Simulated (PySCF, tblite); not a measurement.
**C6H8N2SeSi: geometry, infrared bands and NMR shifts**

What infrared bands and NMR shifts should C6H8N2SeSi (`C#CC(=C)C[Si@@](N)([SeH])C#N`) show?

Programs: tblite 0.8.0 and PySCF 2.14.0, with density-fitted response routines of our own. Each step states its level of theory. These are calculated values for one molecule in the gas phase, unless marked as measured. Atoms count from 0, in the outputs and in this text.

### Step 1. The starting structure

18 atoms, charge 0, multiplicity 1; geometry from: force field or distance geometry start.

Bonds of the start (Å): C0–C1 1.21, C1–C2 1.44, C2–C3 1.32, C2–C4 1.51, C4–Si5 1.88, Si5–N6 1.79, Si5–Se7 2.29, Si5–C8 1.81, C8–N9 1.16, C0–H10 1.05, C3–H11 1.10, C3–H12 1.09, C4–H13 1.11, C4–H14 1.12, N6–H15 1.05, N6–H16 1.05, Se7–H17 1.53.

### Step 2. Relaxing the molecule with GFN2-xTB

The job: settings as JSON, then the geometry in Å.

```
{"job": {"kind": "relax", "xc": "GFN2-xTB", "basis": "xTB"}, "charge": 0, "multiplicity": 1}
C      3.230000     0.800400    -1.215700
C      2.330200     0.224200    -0.652600
C      1.281500    -0.479200     0.043000
C      1.418100    -0.793000     1.317000
C      0.030100    -0.858000    -0.711800
Si    -1.411900     0.268100    -0.285600
N     -1.807300     0.108900     1.449800
Se    -0.851000     2.441100    -0.729700
C     -2.844700    -0.201400    -1.281200
N     -3.773000    -0.497000    -1.914700
H      3.996200     1.314000    -1.718700
H      0.639000    -1.343800     1.854700
H      2.312900    -0.533700     1.878900
H     -0.239600    -1.911300    -0.505000
H      0.204800    -0.761300    -1.810800
H     -2.646100     0.708500     1.641700
H     -2.108800    -0.879500     1.606800
H      0.230800     2.399300     0.348900
```

Launch:

```bash
OMP_NUM_THREADS=1 python probes_run.py task.json out
```

This one command runs all jobs of the session in turn.

The program printed:

```text
step      E/eV     max force
  0    -749.33478    3.658
  1    -749.25984   10.039
  2    -749.58031    1.516
  3    -749.61121    1.116
  4    -749.63265    1.065
  5    -749.64412    1.083
  6    -749.66261    0.350
  7    -749.67985    0.345
  8    -749.69374    0.496
  9    -749.70355    0.344
 10    -749.70878    0.147
 11    -749.71260    0.156
 12    -749.71652    0.203
 13    -749.71995    0.174
 14    -749.72268    0.136
 15    -749.72522    0.131
 16    -749.72814    0.195
 17    -749.73161    0.220
 18    -749.73529    0.165
 19    -749.73897    0.153
 20    -749.74247    0.173
 21    -749.74518    0.137
 22    -749.74685    0.091
 23    -749.74801    0.085
 24    -749.74926    0.115
 25    -749.75083    0.128
 26    -749.75251    0.115
 27    -749.75403    0.122
 28    -749.75546    0.119
 29    -749.75700    0.114
 30    -749.75844    0.108
 31    -749.75962    0.094
 32    -749.76060    0.090
 33    -749.76153    0.091
 34    -749.76245    0.082
 35    -749.76335    0.100
 36    -749.76424    0.096
 37    -749.76512    0.084
 38    -749.76588    0.108
 39    -749.76641    0.065
 40    -749.76680    0.054
 41    -749.76711    0.046
 42    -749.76744    0.042
 43    -749.76773    0.041
 44    -749.76799    0.045
 45    -749.76835    0.072
 46    -749.76891    0.089
 47    -749.76965    0.088
 48    -749.77043    0.062
 49    -749.77118    0.059
 50    -749.77201    0.095
 51    -749.77318    0.120
 52    -749.77471    0.134
 53    -749.77630    0.130
 54    -749.77788    0.095
 55    -749.77964    0.178
 56    -749.78117    0.142
 57    -749.78292    0.153
 58    -749.78441    0.095
 59    -749.78550    0.096
 60    -749.78676    0.160
 61    -749.78804    0.189
 62    -749.78910    0.132
 63    -749.78976    0.066
 64    -749.79003    0.075
 65    -749.79044    0.054
 66    -749.79079    0.043
 67    -749.79121    0.048
 68    -749.79161    0.048
 69    -749.79209    0.053
 70    -749.79249    0.053
 71    -749.79290    0.059
 72    -749.79327    0.064
 73    -749.79363    0.042
 74    -749.79389    0.036
 75    -749.79403    0.028
 76    -749.79414    0.027
 77    -749.79425    0.023
 78    -749.79435    0.022
 79    -749.79444    0.026
 80    -749.79455    0.028
 81    -749.79472    0.037
 82    -749.79494    0.038
 83    -749.79515    0.031
 84    -749.79531    0.035
 85    -749.79544    0.026
 86    -749.79558    0.024
 87    -749.79574    0.031
 88    -749.79586    0.045
 89    -749.79593    0.049
 90    -749.79598    0.030
 91    -749.79603    0.014
 92    -749.79607    0.019
 93    -749.79610    0.023
 94    -749.79613    0.030
 95    -749.79617    0.023
 96    -749.79623    0.017
 97    -749.79628    0.020
 98    -749.79633    0.022
 99    -749.79638    0.028
100    -749.79647    0.025
101    -749.79657    0.019
102    -749.79665    0.015
103    -749.79670    0.015
104    -749.79672    0.013
105    -749.79674    0.012
106    -749.79676    0.034
107    -749.79679    0.031
108    -749.79680    0.013
109    -749.79683    0.017
110    -749.79686    0.029
111    -749.79695    0.046
112    -749.79708    0.050
113    -749.79720    0.034
114    -749.79726    0.013
115    -749.79729    0.016
116    -749.79733    0.024
117    -749.79739    0.028
118    -749.79745    0.021
119    -749.79750    0.014
120    -749.79752    0.010
```

Along the way: (not every step is listed) (the energy doesn't fall at every step)

| step | energy from step 0 (eV) | largest force (eV/Å) |
| --- | --- | --- |
| 0 | 0.0000 | 3.6579 |
| 1 | 0.0749 | 10.0388 |
| 2 | -0.2455 | 1.5158 |
| 3 | -0.2764 | 1.1156 |
| 4 | -0.2979 | 1.0654 |
| 5 | -0.3093 | 1.0834 |
| 6 | -0.3278 | 0.3499 |
| 7 | -0.3451 | 0.3448 |
| 8 | -0.3590 | 0.4964 |
| 18 | -0.4005 | 0.1649 |
| 28 | -0.4207 | 0.1185 |
| 38 | -0.4311 | 0.1079 |
| 48 | -0.4357 | 0.0621 |
| 58 | -0.4496 | 0.0954 |
| 68 | -0.4568 | 0.0478 |
| 78 | -0.4596 | 0.0221 |
| 88 | -0.4611 | 0.0447 |
| 98 | -0.4615 | 0.0218 |
| 108 | -0.4620 | 0.0132 |
| 115 | -0.4625 | 0.0158 |
| 116 | -0.4625 | 0.0244 |
| 117 | -0.4626 | 0.0277 |
| 118 | -0.4627 | 0.0210 |
| 119 | -0.4627 | 0.0136 |
| 120 | -0.4627 | 0.0099 |

Distances of close pairs at the start and the end, largest changes first:

| bond | before (Å) | after (Å) | change (Å) |
| --- | --- | --- | --- |
| Se7–H17 | 1.528 | 1.434 | -0.094 |
| Si5–C8 | 1.807 | 1.881 | +0.074 |
| Si5–N6 | 1.787 | 1.716 | -0.071 |
| N6–H15 | 1.049 | 1.007 | -0.042 |
| N6–H16 | 1.045 | 1.006 | -0.039 |
| C4–Si5 | 1.879 | 1.912 | +0.034 |
| C4–H14 | 1.117 | 1.090 | -0.027 |
| C1–C2 | 1.442 | 1.418 | -0.023 |

The final coordinates are the input of the step that follows.

### Step 3. Harmonic vibrations with GFN2-xTB

The job: settings as JSON, then the geometry in Å.

```
{"job": {"kind": "ir", "xc": "GFN2-xTB", "basis": "xTB"}, "charge": 0, "multiplicity": 1}
C      2.841739     1.063602    -1.130701
C      2.122317     0.321395    -0.517801
C      1.256749    -0.577150     0.156672
C      1.553519    -1.025167     1.374490
C      0.011463    -0.950840    -0.585121
Si    -1.403519     0.292786    -0.256126
N     -1.922298     0.117364     1.370482
Se    -0.847223     2.499119    -0.555791
C     -2.737563    -0.094677    -1.524573
N     -3.566199    -0.341239    -2.274860
H      3.485183     1.710109    -1.649536
H      0.909072    -1.716300     1.889685
H      2.451902    -0.720829     1.882680
H     -0.325398    -1.934817    -0.262008
H      0.215487    -0.999918    -1.654879
H     -2.398741     0.873509     1.835045
H     -2.221884    -0.773587     1.730296
H      0.566636     2.262959    -0.512925
```

The program printed:

```text
mode    cm-1     km/mol
  1      -1.4      0.81
  2      53.3      1.20
  3      65.7      7.54
  4      76.9      3.30
  5     107.8      3.97
  6     114.2      2.31
  7     118.0     22.47
  8     158.2      1.10
  9     174.0      0.81
 10     194.2      9.60
 11     214.8      8.15
 12     258.4      4.35
 13     296.5      3.55
 14     331.8     15.05
 15     360.3     29.96
 16     369.3     14.47
 17     435.2    145.61
 18     480.9      6.94
 19     524.1     20.35
 20     592.1     51.21
 21     615.2      1.01
 22     653.6     61.34
 23     673.5      4.41
 24     713.2     27.90
 25     735.8      2.60
 26     769.9     11.03
 27     797.2    159.02
 28     850.0     55.61
 29     876.0     19.29
 30     919.8    146.60
 31     963.5      8.66
 32    1098.7     13.30
 33    1210.8     32.68
 34    1266.2     33.91
 35    1399.2      1.91
 36    1451.9      3.09
 37    1489.4     75.91
 38    1669.7     19.96
 39    2088.0    121.79
 40    2247.1      2.02
 41    2349.1     40.36
 42    2992.0     20.88
 43    3000.6     21.86
 44    3111.7     12.17
 45    3141.1     27.49
 46    3392.3      7.01
 47    3467.9     16.36
 48    3507.9      0.70
```

Which atoms move in the most intense modes:

| cm⁻¹ | km/mol | atoms |
| --- | --- | --- |
| 435 | 145.6 | H15 43 %, H16 36 %, N6 18 % |
| 592 | 51.2 | H17 31 %, Si5 25 %, N9 18 %, C8 12 % |
| 654 | 61.3 | H17 30 %, Si5 23 %, H10 16 % |
| 797 | 159.0 | H16 29 %, H15 27 %, N6 10 % |
| 850 | 55.6 | C4 23 %, C3 16 %, C0 13 %, H13 12 % |
| 920 | 146.6 | N6 45 %, Si5 40 % |
| 1489 | 75.9 | H15 45 %, H16 44 %, N6 11 % |
| 2088 | 121.8 | H17 99 % |

### Step 4. Shielding tensors: PBE0/pcSseg-1

Settings changed since step 3:

```diff
@@ -1,2 +1,2 @@
-{"job": {"kind": "ir", "xc": "GFN2-xTB", "basis": "xTB"}, "charge": 0, "multiplicity": 1}
+{"job": {"kind": "nmr", "xc": "PBE0", "basis": "pcSseg-1"}, "charge": 0, "multiplicity": 1}
 C      2.841739     1.063602    -1.130701
```

With the program's defaults for keys left out, this is: GIAO PBE0/pcSseg-1 NMR shielding, non-relativistic, gas phase.

The program printed:

```text
coarse grid: 74840 points
cycle   1  E = -3032.7500758327  dE =  3.173e-01  |g| = 8.933e-01  |ddm| = 4.379e+00
cycle   2  E = -3032.6363761959  dE =  1.137e-01  |g| = 1.021e+00  |ddm| = 1.310e+00
cycle   3  E = -3032.8061151595  dE = -1.697e-01  |g| = 4.716e-01  |ddm| = 9.511e-01
cycle   4  E = -3032.8518923628  dE = -4.578e-02  |g| = 1.050e-01  |ddm| = 2.977e-01
cycle   5  E = -3032.8539861362  dE = -2.094e-03  |g| = 3.195e-02  |ddm| = 9.580e-02
cycle   6  E = -3032.8542026882  dE = -2.166e-04  |g| = 7.382e-03  |ddm| = 3.271e-02
cycle   7  E = -3032.8542136446  dE = -1.096e-05  |g| = 3.926e-03  |ddm| = 9.368e-03
cycle   8  E = -3032.8542173917  dE = -3.747e-06  |g| = 1.071e-03  |ddm| = 3.602e-03
final grid: 157208 points
cycle   9  E = -3032.8542760242  dE =  7.941e-07  |g| = 2.151e-03  |ddm| = 4.996e-03
cycle  10  E = -3032.8542714895  dE =  4.535e-06  |g| = 4.761e-03  |ddm| = 5.269e-03
cycle  11  E = -3032.8542771779  dE = -5.688e-06  |g| = 2.762e-04  |ddm| = 3.594e-03
cycle  12  E = -3032.8542771972  dE = -1.931e-08  |g| = 5.249e-05  |ddm| = 2.935e-04
cycle  13  E = -3032.8542771978  dE = -5.639e-10  |g| = 1.720e-05  |ddm| = 4.292e-05
converged SCF energy = -3032.8542771978

GIAO shielding tensors (ppm)
atom      isotropic    diamagn.    paramagn.     s11        s22        s33       span
  0 C       95.734     258.324    -162.591     41.130     48.519    197.553    156.424
  1 C       94.637     254.428    -159.790     -8.550     -1.222    293.685    302.235
  2 C       57.400     259.854    -202.454    -55.504     68.432    159.272    214.776
  3 C       51.361     248.965    -197.604    -69.872     70.693    153.260    223.132
  4 C      154.529     253.899     -99.370    141.572    149.050    172.965     31.393
  5 Si     370.591     877.886    -507.296    300.462    388.467    422.844    122.382
  6 N      234.222     316.978     -82.756    196.834    233.608    272.224     75.390
  7 Se    2142.780    3002.324    -859.543   1918.509   2083.953   2425.880    507.371
  8 C       60.512     262.512    -202.000    -56.535    -53.573    291.645    348.180
  9 N      -87.642     336.991    -424.633   -278.675   -258.676    274.426    553.101
 10 H       28.810      33.935      -5.125     24.468     25.371     36.592     12.124
 11 H       25.986      31.128      -5.143     21.335     25.089     31.533     10.199
 12 H       25.625      29.302      -3.677     21.479     24.726     30.670      9.191
 13 H       29.658      32.284      -2.625     25.849     28.304     34.822      8.973
 14 H       29.609      31.107      -1.498     26.275     28.618     33.934      7.659
 15 H       30.494      29.230       1.263     22.785     27.809     40.887     18.102
 16 H       30.965      30.550       0.415     23.587     25.966     43.342     19.755
 17 H       28.914      32.320      -3.407     16.250     23.766     46.725     30.476
```

Wall time 70 s (1 thread of Arm Neoverse V2, shared host); peak memory 1.1 GiB.

Shifts follow as δ = σ(reference) − σ, with reference shieldings (ppm) from runs at the same level and on the same kind of geometry: 1H TMS 31.72, 13C TMS 186.9, 29Si TMS 349.2, 15N NH3 267.7, 77Se Me2Se 1758. The references are single molecules in the gas phase, so shifts against H2O, NH3, PH3, H3PO4 or CFCl3 are not on the usual liquid scales and can be off by tens of ppm. Atoms listed in one row are averaged.

| atoms | environment | σ (ppm) | δ (ppm) |
| --- | --- | --- | --- |
| C3 | terminal =CH2 carbon | 51.4 | 135.6 |
| C2 | fully substituted alkene carbon | 57.4 | 129.5 |
| C8 | nitrile carbon | 60.5 | 126.4 |
| C1 | alkyne carbon | 94.6 | 92.3 |
| C0 | terminal alkyne carbon | 95.7 | 91.2 |
| C4 | allylic sp3 CH2 bonded to Si | 154.5 | 32.4 |
| H12 | hydrogen on a terminal =CH2 carbon | 25.62 | 6.09 |
| H11 | hydrogen on a terminal =CH2 carbon | 25.99 | 5.73 |
| H10 | hydrogen on a terminal alkyne carbon | 28.81 | 2.91 |
| H17 | hydrogen on a selenium bonded to Si | 28.91 | 2.80 |
| H14 | hydrogen on an allylic sp3 CH2 bonded to Si | 29.61 | 2.11 |
| H13 | hydrogen on an allylic sp3 CH2 bonded to Si | 29.66 | 2.06 |
| H15, H16 | hydrogen on a nitrogen bonded to Si | 30.73 | 0.99 |
| Si5 | silicon bonded to 2 C, N, Se | 370.6 | -21.4 |
| N9 | nitrile nitrogen | -87.6 | 355.4 |
| N6 | nitrogen bonded to Si, 2 H | 234.2 | 33.5 |
| Se7 | selenium bonded to Si, H | 2143 | -384 |

Charges from the same density, by scheme (e):

| atoms | Mulliken | IAO | Hirshfeld | ESP fit |
| --- | --- | --- | --- | --- |
| C0 | -0.35 | -0.23 | -0.09 | -0.34 |
| C1 | 0.39 | -0.03 | -0.03 | -0.14 |
| C2 | -0.47 | 0.00 | 0.01 | 0.55 |
| C3 | 0.01 | -0.29 | -0.08 | -0.64 |
| C4 | -0.42 | -0.54 | -0.15 | -1.08 |
| Si5 | 1.12 | 1.03 | 0.41 | 0.52 |
| N6 | -0.60 | -0.83 | -0.31 | -0.91 |
| Se7 | -0.43 | -0.22 | -0.08 | -0.25 |
| C8 | -0.21 | -0.18 | -0.05 | 0.28 |
| N9 | -0.21 | -0.20 | -0.20 | -0.43 |

Mayer bond orders: C0–C1 2.39, C1–C2 1.02, C2–C3 1.93, C2–C4 1.05, C4–Si5 0.90, Si5–N6 1.10, Si5–Se7 0.99, Si5–C8 0.76, C8–N9 2.92.

The fields below are evaluated on a grid from the run's orbitals.

Frontier orbitals at PBE0/pcSseg-1, with the share of their density that lies nearest to each atom:

| orbital | energy (eV) | lies on |
| --- | --- | --- |
| HOMO | -7.18 | Se7 53 %; C3 11 %; H17 7 % |
| LUMO | -1.25 | C3 25 %; C0, C2 about 18 % each; C1 9 % |

ELF in a plane through or near 6 of the atoms.

Ten even steps from '0' (0.00) to '9' (0.99):
```
0000000000000000000000000000
0000000000000000000000000000
0000000000001000000000000000
0000000000058810000000000000
0000000452399960000000000000
0000003998699930016830000000
0000002898527500038960000000
0000000024787200014530000000
0000000003646311123210000000
0000134558835566113200000000
0000257854762382651421100000
0000256575630042226875320000
0000476438720023248866421000
0003999767400022225665431000
0003999854100143100343320000
0000487310000144100011100000
0000000000000011000000000000
0000000000000000000000000000
0000000000000000000000000000
0000000000000000000000000000
```
The map spans 12.5 Å across and 10.4 Å up, centred on the molecule. Atoms in the plane (x, y in Å): C0 (-2.9, -1.3), C1 (-2.1, -0.4), C3 (-1.4, 1.8), Si5 (1.4, -0.4), H10 (-3.6, -2.1), H11 (-0.7, 2.6).

log10 of the density (e/Å³) in the same plane.

Ten even steps from '0' (-4.0) to '9' (1.5):
```
0000000000000000000000000000
0000000000001000000000000000
0000000112223210000000000000
0000001223344421000000000000
0000012345566542122210000000
0000023566777643334432000000
0000023567987643455543100000
0000123456777544555543200000
0000233456777655556543210000
0002344567777666666543321000
0012455679766666996654432000
0013456787655566777665443100
0013567987654455666766543100
0013567776544445555665543200
0013466654433444444555443100
0002344433222344333333332000
0000122221111233222222210000
0000000000000122111000000000
0000000000000000000000000000
0000000000000000000000000000
```
The map spans 12.5 Å across and 10.4 Å up, centred on the molecule. Atoms in the plane (x, y in Å): C0 (-2.9, -1.3), C1 (-2.1, -0.4), C3 (-1.4, 1.8), Si5 (1.4, -0.4), H10 (-3.6, -2.1), H11 (-0.7, 2.6).

On the surface of density 0.002 e/bohr³ the electrostatic potential runs from -1.76 V near N9 to 1.90 V near H16.

### Step 5. Results

```
                                                              quantity                                         value
                             strongest single infrared mode (GFN2-xTB)                          797 cm⁻¹, 159 km/mol
                                          zero-point energy (GFN2-xTB)                                 74.9 kcal/mol
                                13C shifts against TMS (PBE0/pcSseg-1)     135.6, 129.5, 126.4, 92.3, 91.2, 32.4 ppm
1H shifts against TMS (PBE0/pcSseg-1, means over atoms taken as alike)  6.09, 5.73, 2.91, 2.80, 2.11, 2.06, 0.99 ppm
                               29Si shifts against TMS (PBE0/pcSseg-1)                                     -21.4 ppm
                                15N shifts against NH3 (PBE0/pcSseg-1)                               355.4, 33.5 ppm
                             77Se shifts against Me2Se (PBE0/pcSseg-1)                                      -384 ppm
                                 surface potential, least and greatest                            -1.76 V and 1.90 V
```

**Reading.** The optimisation took 120 steps and gained 0.463 eV; among the close pairs (by a distance rule), Se7–H17 changed most, from 1.528 to 1.434 Å. The lowest mode is slightly imaginary (1i cm⁻¹), a soft motion within the noise of the Hessian, so the minimum is not strictly shown. The strongest single mode, at 797 cm⁻¹, is spread over many atoms; the largest shares are those of H16, H15. Unscaled tight-binding wavenumbers are off by several per cent, some by more. Its intensities can rank the bands wrongly. The most deshielded carbon is C3 (terminal =CH2 carbon), at 135.6 ppm: as expected for a trigonal carbon in a double bond. At PBE0/pcSseg-1: Shielding is most anisotropic at N9 (span 553 ppm, paramagnetic term -425 ppm). By nearest atom (PBE0/pcSseg-1), the HOMO sits on Se7 53 %; C3 11 % and the LUMO on C3 25 %; C0, C2 about 18 % each. Spin-orbit coupling is left out, which matters for shieldings and couplings at and beside the heavy atoms.
